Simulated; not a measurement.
# Exchange and kinetic functionals tested on atomic densities: Pb³⁺, Po³⁸⁺, La³⁺, S⁶⁺, Ra⁺

The task here is to estimate one member of a computed series from the others.

Method: non-relativistic Kohn-Sham, exchange-only PBE, spin-polarised, spherical densities, point nucleus; open shells are filled with parallel spins first. Code: a radial shooting solver on a logarithmic mesh, Libxc functionals.

## Starting point

* species: Pb³⁺ ([Xe] 4f14 5d10 6s1), Po³⁸⁺ ([Kr] 4d10), La³⁺ ([Xe]), S⁶⁺ ([Ne]), Ra⁺ ([Rn] 7s1)

Set-up of the first run:

The run's settings:

```text
Z 82
configuration [Xe] 4f14 5d10 6s1
relativity non-relativistic
functional pbe,
spin polarised
nucleus point
```

Steps of the session up to this table: Pb³⁺, [Xe] 4f14 5d10 6s1.

One table of the session follows, with a row left open; its other results are not shown here.

It belongs to the step «Pb³⁺, [Xe] 4f14 5d10 6s1». Sizes of the orbitals, from the radial functions (bohr):

```
  level     <r>  outermost maximum (interpolated)  90 % within  nodes
  5s up  0.9491                             0.875         1.35      4
5s down  0.9485                             0.875         1.35      4
  5p up   1.019                             0.920         1.47      3
5p down       ?                                 ?            ?      ?
  5d up   1.267                              1.06         1.90      2
5d down   1.258                              1.06         1.89      2
  6s up   2.348                              2.11         3.35      5
6s down   2.342                              2.11         3.34      5
```

Q: Estimate the row for 5p down from the others.

As computed: <r>: 1.017; outermost maximum (interpolated): 0.920; 90 % within: 1.46; nodes: 3. In the column «<r>» it lies between 5s up (0.9491) and 5p up (1.019).

Run times: 5 timed runs behind this took 0.16 to 0.49 s of wall time each (median 0.34 s), on one thread (processor not recorded).
